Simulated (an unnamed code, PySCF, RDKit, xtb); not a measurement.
# ZnSiH4O2: which of the isomers drawn lies lowest?, part 2 of 2

A sample of isomers of ZnSiH4O2 is drawn. Aim: find which of them has the lowest free energy at 298.15 K, then its properties. The sample is small against all isomers, and the most stable one of this formula need not be in it. One structure proposed beforehand is put among the starts (marked given), to see whether the search confirms or beats it.

xtb, the unnamed code and PySCF; isolated molecules. The steps go on from the part before.

## Step 12: Free energies and the winner

Energies in kcal/mol from c325b; G adds the thermal terms to the CCSD(T)/def2-SVP + MP2/def2-TZVPP - MP2/def2-SVP energy. The columns left of the relaxed level are at the tight-binding geometries.

| label | SMILES | spin | HF/STO-3G | r2SCAN-D4/def2-SVP | PBE0-D4/def2-SVP | HF/def2-SVP | MP2/def2-SVP | CCSD(T)/def2-SVP + MP2/def2-TZVPP - MP2/def2-SVP | G | share at equilibrium | T1 |
| --- | --- | --- | --- | --- | --- | --- | --- | --- | --- | --- | --- |
| c325b | [OH][Zn][O][SiH3] | singlet | 0.0 | 0.0 | 0.0 | 0.0 | 0.0 | 0.0 | 0.0 | 100.0 % | 0.015 |
| c617 | [SiH3][O][O][ZnH] ‡ | singlet | 86.2 | 98.0 | 84.7 | 94.8 | 91.4 | 91.8 | 90.7 | < 0.1 % | 0.015 |
| c246 | [OH][Si][O][ZnH3] ‡ | triplet | -43.5 | 99.8 | 106.5 | 117.1 | 118.2 | 119.2 | 112.8 | < 0.1 % | 0.021 |

‡ marks the bonded skeleton alone, with all bonds drawn single: no Lewis structure was assigned that passes a check against the bond lengths.

Lowest found: c325b, `[OH][Zn][O][SiH3]`, a singlet of point group C1. Bond lengths: O2–Si3 1.641 Å, O1–Zn4 1.763 Å, O2–Zn4 1.761 Å, O1–H5 0.962 Å, Si3–H6 1.501 Å, Si3–H7 1.495 Å, Si3–H8 1.502 Å. Angles: Si3–O2–Zn4 141.2°, O1–Zn4–O2 175.9°, O2–Si3–H6 112.0°, O2–Si3–H7 109.8°, O2–Si3–H8 111.9°, Zn4–O1–H5 114.5°, H6–Si3–H7 108.0°, H6–Si3–H8 107.0°, H7–Si3–H8 107.9°.

```xyz
8

O    -0.8290    2.1036   -3.7223
O    -0.0917   -1.3384   -3.7947
Si    0.1779   -2.6218   -2.8084
Zn   -0.5190    0.3686   -3.7398
H    -1.7008    2.3572   -4.0415
H     1.3631   -2.4038   -1.9140
H     0.4351   -3.8457   -3.6271
H    -0.9986   -2.9009   -1.9175
```

## Step 13: Density, orbitals and dipole (PBE0/def2-TZVPD)

input.yaml reads:

```yaml
crystal:
  periodic: [false, false, false]
  atoms:
    - symbol: O
      position_ang: [-0.828955, 2.103634, -3.722327]
    - symbol: O
      position_ang: [-0.091666, -1.338432, -3.794685]
    - symbol: Si
      position_ang: [0.177862, -2.621819, -2.808417]
    - symbol: Zn
      position_ang: [-0.519023, 0.368630, -3.739785]
    - symbol: H
      position_ang: [-1.700795, 2.357192, -4.041505]
    - symbol: H
      position_ang: [1.363145, -2.403763, -1.913953]
    - symbol: H
      position_ang: [0.435065, -3.845710, -3.627137]
    - symbol: H
      position_ang: [-0.998613, -2.900919, -1.917470]
basis:
  gaussian: {orbitals: def2-TZVPD}
hamiltonian: {xc: pbe0}
output: {forces: true, orbitals: {seedname: orbitals}}
```

Launch:

```bash
$ dft run input.yaml --threads 2 --pin off --max-ram 5220MiB --events-out events.jsonl --progress --plain --runs-dir runs
```

Output, cut to the lines that bear on the results:

```text
Warning: RAYON_NUM_THREADS=2 ignored (pool sized by the plan → 2); use --threads N
Functional definition: PBE0
  name "PBE0"
[...]
1405 factors; their error is unknown
[...]
mean field -60446.19899357 eV, -2221.3568411086 hartree, gradient 4.0e-5 eV, S^2 0.000000; 0 other end points of the search recorded, 0 dependent functions left out
[...]
reference -60446.19903934 eV, -2221.3568427904 hartree; 32, 32 occupied and 178, 178 virtual orbitals, 1405 factors
Total energy: -60446.19903934 eV, -2221.3568427904 hartree
Atom 0 at    -0.828955     2.103634    -3.722327 Å, force    -0.174578     0.088512    -0.067046 eV/Å
Atom 1 at    -0.091666    -1.338432    -3.794685 Å, force     0.081175    -0.374880     0.330817 eV/Å
Atom 2 at     0.177862    -2.621819    -2.808417 Å, force    -0.058384     0.207006    -0.110913 eV/Å
Atom 3 at    -0.519023     0.368630    -3.739785 Å, force     0.051017    -0.154918     0.009627 eV/Å
Atom 4 at    -1.700795     2.357192    -4.041505 Å, force     0.145608    -0.017112     0.058648 eV/Å
Atom 5 at     1.363145    -2.403763    -1.913953 Å, force    -0.124015     0.022713    -0.122591 eV/Å
Atom 6 at     0.435065    -3.845710    -3.627137 Å, force    -0.031348     0.158560     0.023407 eV/Å
Atom 7 at    -0.998613    -2.900919    -1.917470 Å, force     0.110525     0.070119    -0.121949 eV/Å
Dipole moment:    -0.284834     0.106801    -0.092871 e Å
```

Run time: 8.7 s. Hardware: 2 threads of Arm Neoverse V2, shared host; peak memory 0.59 GiB.

## Step 14: Frequencies after a tight-binding relaxation (GFN2-xTB)

start.xyz reads:

```xyz
8
c325b
O     -0.828955     2.103634    -3.722327
O     -0.091666    -1.338432    -3.794685
Si     0.177862    -2.621819    -2.808417
Zn    -0.519023     0.368630    -3.739785
H     -1.700795     2.357192    -4.041505
H      1.363145    -2.403763    -1.913953
H      0.435065    -3.845710    -3.627137
H     -0.998613    -2.900919    -1.917470
```

Launch:

```bash
$ xtb start.xyz --gfn 2 --ohess tight
```

Output, cut to the lines that bear on the results:

```text
* xtb version 6.7.1
[...]
          :  # basis functions                  26          :
[...]
          :  # electrons                        22          :
[...]
          :  Hamiltonian                  GFN2-xTB          :
[...]
          :  net charge                          0          :
          :  unpaired electrons                  0          :
[...]
   *** convergence criteria satisfied after 13 iterations ***
[...]
   *** GEOMETRY OPTIMIZATION CONVERGED AFTER 43 ITERATIONS ***
[...]
   *** convergence criteria satisfied after 3 iterations ***
[...]
         ::                     SUMMARY                     ::
         :::::::::::::::::::::::::::::::::::::::::::::::::::::
         :: total energy             -12.502752945651 Eh    ::
         :: gradient norm              0.000741549250 Eh/a0 ::
         :: HOMO-LUMO gap              2.983200639178 eV    ::
         ::.................................................::
         :: SCC energy               -12.570948894180 Eh    ::
         :: -> isotropic ES            0.130088301228 Eh    ::
         :: -> anisotropic ES          0.000609341284 Eh    ::
         :: -> anisotropic XC         -0.002425946128 Eh    ::
         :: -> dispersion             -0.003887092727 Eh    ::
         :: repulsion energy           0.068195948529 Eh    ::
         :: add. restraining           0.000000000000 Eh    ::
         :: total charge               0.000000000000 e     ::
         :::::::::::::::::::::::::::::::::::::::::::::::::::::
[...]
        11        2.0000           -0.4097475             -11.1498 (HOMO)
        12                         -0.3001171              -8.1666 (LUMO)
[...]
     #   Z          covCN         q      C6AA      α(0)
     1   8          1.544    -0.496    22.876     6.452
     2   8          1.508    -0.460    22.177     6.351
     3  14          3.582     0.503    98.310    19.061
     4  30          1.538     0.372   120.612    21.453
     5   1          0.808     0.327     0.644     1.261
     6   1          0.919    -0.069     4.594     3.352
     7   1          0.917    -0.088     5.174     3.558
     8   1          0.917    -0.089     5.185     3.562
[...]
          | TOTAL ENERGY              -12.502752945652 Eh   |
          | TOTAL ENTHALPY            -12.455593979675 Eh   |
          | TOTAL FREE ENERGY         -12.496833057176 Eh   |
          | GRADIENT NORM               0.000741520268 Eh/α |
[...]
```

## Step 15: Electronic excitations (TD-CAM-B3LYP/def2-SVPD)

An in-house driver calls PySCF's response routines at TD-CAM-B3LYP/def2-SVPD; it has no typed input.

Output:

```text
coarse grid: 34104 points
cycle   1  E = -2221.1966276830  dE = -1.562e-01  |g| = 1.165e+00  |ddm| = 3.147e+00
cycle   2  E = -2220.8081625435  dE =  3.885e-01  |g| = 1.875e+00  |ddm| = 2.692e+00
cycle   3  E = -2221.4397129287  dE = -6.316e-01  |g| = 8.275e-02  |ddm| = 1.634e+00
cycle   4  E = -2221.4405428670  dE = -8.299e-04  |g| = 6.540e-02  |ddm| = 1.360e-01
cycle   5  E = -2221.4410979538  dE = -5.551e-04  |g| = 7.801e-03  |ddm| = 5.055e-02
cycle   6  E = -2221.4411096449  dE = -1.169e-05  |g| = 2.971e-03  |ddm| = 1.289e-02
cycle   7  E = -2221.4411111451  dE = -1.500e-06  |g| = 1.749e-03  |ddm| = 3.707e-03
final grid: 68872 points
cycle   8  E = -2221.4411328079  dE =  7.073e-07  |g| = 2.738e-03  |ddm| = 3.455e-03
cycle   9  E = -2221.4411306585  dE =  2.149e-06  |g| = 4.383e-03  |ddm| = 4.886e-03
cycle  10  E = -2221.4411341934  dE = -3.535e-06  |g| = 9.677e-05  |ddm| = 3.022e-03
cycle  11  E = -2221.4411341951  dE = -1.727e-09  |g| = 3.475e-05  |ddm| = 9.864e-05
cycle  12  E = -2221.4411341955  dE = -4.388e-10  |g| = 8.404e-06  |ddm| = 6.131e-05
converged SCF energy = -2221.4411341955

Static polarisability (au): isotropic 55.601, principal 48.588 48.767 69.449

Singlet excitations
state   eV       nm        f      main configurations
  1   5.7367    216.1   0.01506   H->L 0.35, H-2->L 0.33, H-1->L 0.26
  2   5.9802    207.3   0.00664   H->L 0.48, H-1->L 0.32
  3   6.3871    194.1   0.03383   H-2->L 0.51, H-1->L 0.30
  4   6.9270    179.0   0.07523   H-3->L 0.78
  5   7.2934    170.0   0.00125   H->L+1 0.47, H-1->L+1 0.21, H-2->L+1 0.17
  6   7.4383    166.7   0.00727   H->L+1 0.29, H-1->L+1 0.27, H->L+2 0.22
  7   7.6522    162.0   0.02040   H->L+2 0.45, H-1->L+2 0.34
  8   7.7727    159.5   0.02510   H-1->L+1 0.26, H-1->L+2 0.21, H->L+2 0.10

Triplet excitations (Tamm-Dancoff, eV): 5.3409 5.6570 5.9552
```

The roots found:

| excited state | energy (eV) | strength |
| --- | --- | --- |
| 1 | 5.737 | 0.0151 |
| 2 | 5.980 | 0.0066 |
| 3 | 6.387 | 0.0338 |
| 4 | 6.927 | 0.0752 |
| 5 | 7.293 | 0.0013 |
| 6 | 7.438 | 0.0073 |
| 7 | 7.652 | 0.0204 |
| 8 | 7.773 | 0.0251 |

## Step 16: NMR shieldings (GIAO PBE0/pcSseg-1)

An in-house driver calls PySCF's response routines at GIAO PBE0/pcSseg-1; it has no typed input.

Output:

```text
coarse grid: 34104 points
cycle   1  E = -2220.7445112737  dE = -9.660e-02  |g| = 1.516e+00  |ddm| = 2.806e+00
cycle   2  E = -2219.8514052530  dE =  8.931e-01  |g| = 2.938e+00  |ddm| = 2.575e+00
cycle   3  E = -2221.0483463637  dE = -1.197e+00  |g| = 7.683e-02  |ddm| = 1.887e+00
cycle   4  E = -2221.0490856842  dE = -7.393e-04  |g| = 4.731e-02  |ddm| = 1.027e-01
cycle   5  E = -2221.0494117996  dE = -3.261e-04  |g| = 2.187e-02  |ddm| = 4.305e-02
cycle   6  E = -2221.0494939846  dE = -8.219e-05  |g| = 2.563e-03  |ddm| = 1.431e-02
cycle   7  E = -2221.0494949086  dE = -9.240e-07  |g| = 1.117e-03  |ddm| = 2.758e-03
final grid: 68872 points
cycle   8  E = -2221.0495510828  dE =  2.023e-07  |g| = 1.790e-03  |ddm| = 1.512e-03
cycle   9  E = -2221.0495504287  dE =  6.540e-07  |g| = 3.031e-03  |ddm| = 2.095e-03
cycle  10  E = -2221.0495514731  dE = -1.044e-06  |g| = 1.336e-04  |ddm| = 1.248e-03
cycle  11  E = -2221.0495514752  dE = -2.073e-09  |g| = 4.112e-05  |ddm| = 8.614e-05
cycle  12  E = -2221.0495514754  dE = -2.265e-10  |g| = 4.027e-06  |ddm| = 2.500e-05
converged SCF energy = -2221.0495514754

GIAO shielding tensors (ppm)
atom      isotropic    diamagn.    paramagn.     s11        s22        s33       span
  0 O      369.503     382.458     -12.955    354.014    367.214    387.282     33.268
  1 O      352.370     395.927     -43.558    297.262    369.982    389.865     92.603
  2 Si     387.815     877.431    -489.617    333.698    342.747    487.000    153.302
  3 Zn    1650.330    2522.679    -872.349   1211.790   1234.300   2504.902   1293.112
  4 H       31.269      30.206       1.062     21.438     25.045     47.323     25.885
  5 H       26.040      30.287      -4.246     22.617     24.233     31.270      8.652
  6 H       26.102      26.921      -0.819     22.846     24.035     31.425      8.579
  7 H       26.059      30.038      -3.978     22.592     24.304     31.282      8.690
```

Isotropic shieldings, averaged over atoms that the bond graph makes equivalent (absolute, not shifts):

| atoms | shielding (ppm) |
| --- | --- |
| O1 | 369.5 |
| O2 | 352.4 |
| Si3 | 387.8 |
| Zn4 | 1650.3 |
| H5 | 31.27 |
| H6, H7, H8 | 26.07 |

## Step 17: The cation at the same geometry (PBE0/def2-TZVPD)

input.yaml reads:

```yaml
crystal:
  periodic: [false, false, false]
  atoms:
    - {symbol: O, position_ang: [-0.828955, 2.103634, -3.722327]}
    - {symbol: O, position_ang: [-0.091666, -1.338432, -3.794685]}
    - {symbol: Si, position_ang: [0.177862, -2.621819, -2.808417]}
    - {symbol: Zn, position_ang: [-0.519023, 0.368630, -3.739785]}
    - {symbol: H, position_ang: [-1.700795, 2.357192, -4.041505]}
    - {symbol: H, position_ang: [1.363145, -2.403763, -1.913953]}
    - {symbol: H, position_ang: [0.435065, -3.845710, -3.627137]}
    - {symbol: H, position_ang: [-0.998613, -2.900919, -1.917470]}
basis:
  gaussian:
    orbitals: def2-TZVPD
total_charge: 1
magnetization:
  spin_polarized: true
  initial_magnetization: 1
hamiltonian:
  xc: {name: PBE0}
```

Launch:

```bash
$ dft run input.yaml --threads 2 --pin off --max-ram 5220MiB --events-out events.jsonl --progress --plain --runs-dir runs
```

Output:

```text
Warning: RAYON_NUM_THREADS=2 ignored (pool sized by the plan → 2); use --threads N
[... 2 set-up lines as earlier in the session ...]
  parameter a = 0.25
  parameter kappa = 0.804
  parameter beta = 0.06672455060314922
  exchange = (1 - a)*pbe_x(kappa = kappa, mu = beta*pi^2/3) + a*exact_x
  correlation = pbe_c(beta = beta)
1405 factors; their error is unknown
mean field evaluation 1: about -60410.0519 eV, gradient 8.8e1 eV
mean field evaluation 2: about -60211.1695 eV, gradient 1.9e2 eV
mean field evaluation 4: about -60423.3273 eV, gradient 5.4e1 eV
mean field evaluation 8: about -60435.7084 eV, gradient 3.4e0 eV
mean field evaluation 16: about -60435.7752 eV, gradient 2.1e-1 eV
mean field evaluation 32: about -60434.1512 eV, gradient 1.3e1 eV
mean field -60435.90503527 eV, -2220.9785451184 hartree, gradient 1.8e-6 eV, S^2 0.763781; 5 other end points of the search recorded, 0 dependent functions left out
reference -60435.90508522 eV, -2220.9785469542 hartree; 32, 31 occupied and 178, 179 virtual orbitals, 1405 factors
Total energy: -60435.90508522 eV, -2220.9785469542 hartree
```

Run time: 42 s. Hardware: 2 threads of Arm Neoverse V2, shared host; peak memory 1.1 GiB.

Difference from the parent: 10.29 eV.

## Step 18: The anion at the same geometry (PBE0/def2-TZVPD)

input.yaml, as its differences from that of step 17:

```diff
@@ -12,9 +12,6 @@
 basis:
-  gaussian:
-    orbitals: def2-TZVPD
-total_charge: 1
-magnetization:
-  spin_polarized: true
-  initial_magnetization: 1
-hamiltonian:
-  xc: {name: PBE0}
+  gaussian: {orbitals: def2-TZVPD}
+total_charge: -1
+hamiltonian: {xc: {name: PBE0}}
+scf: {lower_state_search: "off"}
+magnetization: {spin_polarized: true, initial_magnetization: 1}
```

Launch:

```bash
$ dft run input.yaml --threads 2 --pin off --max-ram 5220MiB --events-out events.jsonl --progress --plain --runs-dir runs
```

Output, cut to the lines that bear on the results:

```text
Warning: RAYON_NUM_THREADS=2 ignored (pool sized by the plan → 2); use --threads N
[... 2 set-up lines as earlier in the session ...]
[...]
1405 factors; their error is unknown
[...]
mean field -60446.22589932 eV, -2221.3578298766 hartree, gradient 6.5e-6 eV, S^2 0.750994; 0 other end points of the search recorded, 0 dependent functions left out
reference -60446.22595995 eV, -2221.3578321045 hartree; 33, 32 occupied and 177, 178 virtual orbitals, 1405 factors
Total energy: -60446.22595995 eV, -2221.3578321045 hartree
Checks for a lower state left out: stability, starts, cluster_reference, orbital_swaps, neighbouring_geometries, increment
```

It took 9.6 s on 2 threads of Arm Neoverse V2, shared host; peak memory 0.67 GiB.

Parent less the species with the added electron: 0.03 eV.

## Step 19: The triplet at the same geometry (PBE0/def2-TZVPD)

input.yaml, as its differences from that of step 18:

```diff
@@ -12,6 +12,8 @@
 basis:
-  gaussian: {orbitals: def2-TZVPD}
-total_charge: -1
-hamiltonian: {xc: {name: PBE0}}
-scf: {lower_state_search: "off"}
-magnetization: {spin_polarized: true, initial_magnetization: 1}
+  gaussian:
+    orbitals: def2-TZVPD
+magnetization:
+  spin_polarized: true
+  initial_magnetization: 2
+hamiltonian:
+  xc: pbe0
```

Launch:

```bash
$ dft run input.yaml --threads 2 --pin off --max-ram 5220MiB --events-out events.jsonl --progress --plain --runs-dir runs
```

Output, cut to the lines that bear on the results:

```text
Warning: RAYON_NUM_THREADS=2 ignored (pool sized by the plan → 2); use --threads N
[... 7 set-up lines as earlier in the session ...]
1405 factors; their error is unknown
mean field evaluation 1: about -60424.2841 eV, gradient 7.6e1 eV
mean field evaluation 2: about -60356.3743 eV, gradient 1.7e2 eV
mean field evaluation 4: about -60430.0957 eV, gradient 4.7e1 eV
mean field evaluation 8: about -60440.7295 eV, gradient 5.1e0 eV
mean field evaluation 16: about -60440.8931 eV, gradient 2.5e-1 eV
mean field evaluation 32: about -60437.8215 eV, gradient 1.9e1 eV
mean field -60441.00530076 eV, -2221.1659764181 hartree, gradient 1.4e-5 eV, S^2 2.011189; 7 other end points of the search recorded, 0 dependent functions left out
reference -60441.00534831 eV, -2221.1659781656 hartree; 33, 31 occupied and 177, 179 virtual orbitals, 1405 factors
Total energy: -60441.00534831 eV, -2221.1659781656 hartree
```

Wall time 48 s (2 threads of Arm Neoverse V2, shared host); peak memory 1.1 GiB.

It lies 5.19 eV above the singlet.

## Step 20: Outcome

The summary covers parts 1 to 2.

| quantity | value |
| --- | --- |
| lowest structure found | [OH][Zn][O][SiH3], singlet, C1 |
| next finalist | [SiH3][O][O][ZnH] ‡, singlet, 90.7 kcal/mol higher in G |
| share at equilibrium, among the finalists | 100.0 % |
| funnel | 10 starts, 3 minima at GFN2-xTB, 5 screening runs, 3 relaxed, 3 ranked |
| harmonic wavenumbers, lowest and highest (PBE0-D4/def2-SVP) | 36 and 3915 cm⁻¹ |
| rotational constants, same geometry | 1.249, 0.04732, 0.04649 cm⁻¹ |
| dipole moment (PBE0/def2-TZVPD) | 1.53 D |
| HOMO energy (PBE0/def2-TZVPD) | -8.36 eV |
| LUMO energy (PBE0/def2-TZVPD) | -1.44 eV |
| HOMO–LUMO gap (PBE0/def2-TZVPD) | 6.92 eV |
| lowest excitation (TD-CAM-B3LYP/def2-SVPD) | 5.74 eV (f = 0.015) |
| strongest of the states computed, same level | 6.93 eV (f = 0.075) |
| lowest triplet excitation, same level, Tamm-Dancoff | 5.34 eV |
| vertical ionisation energy | 10.29 eV |
| vertical electron affinity | 0.03 eV |
| vertical triplet less singlet | +5.19 eV |

What this shows: The lowest structure found is `[OH][Zn][O][SiH3]`. Among the finalists first place is clear (90.7 kcal/mol); structures outside the list aren't covered. r2SCAN-D4/def2-SVP, PBE0-D4/def2-SVP, HF/def2-SVP and MP2/def2-SVP already put its bonding pattern lowest among the structures in one piece; HF/STO-3G favours the triplet [OH][Si][O][ZnH3] ‡. The structure proposed beforehand is the winner. Lowest found is not proven lowest: the search is finite, and each finalist counts with one conformer. Only 1 drawn pattern was tried, so whole families of isomers are missing, and the result ranks this sample alone.

‡ marks the bonded skeleton alone, with all bonds drawn single: no Lewis structure was assigned that passes a check against the bond lengths.
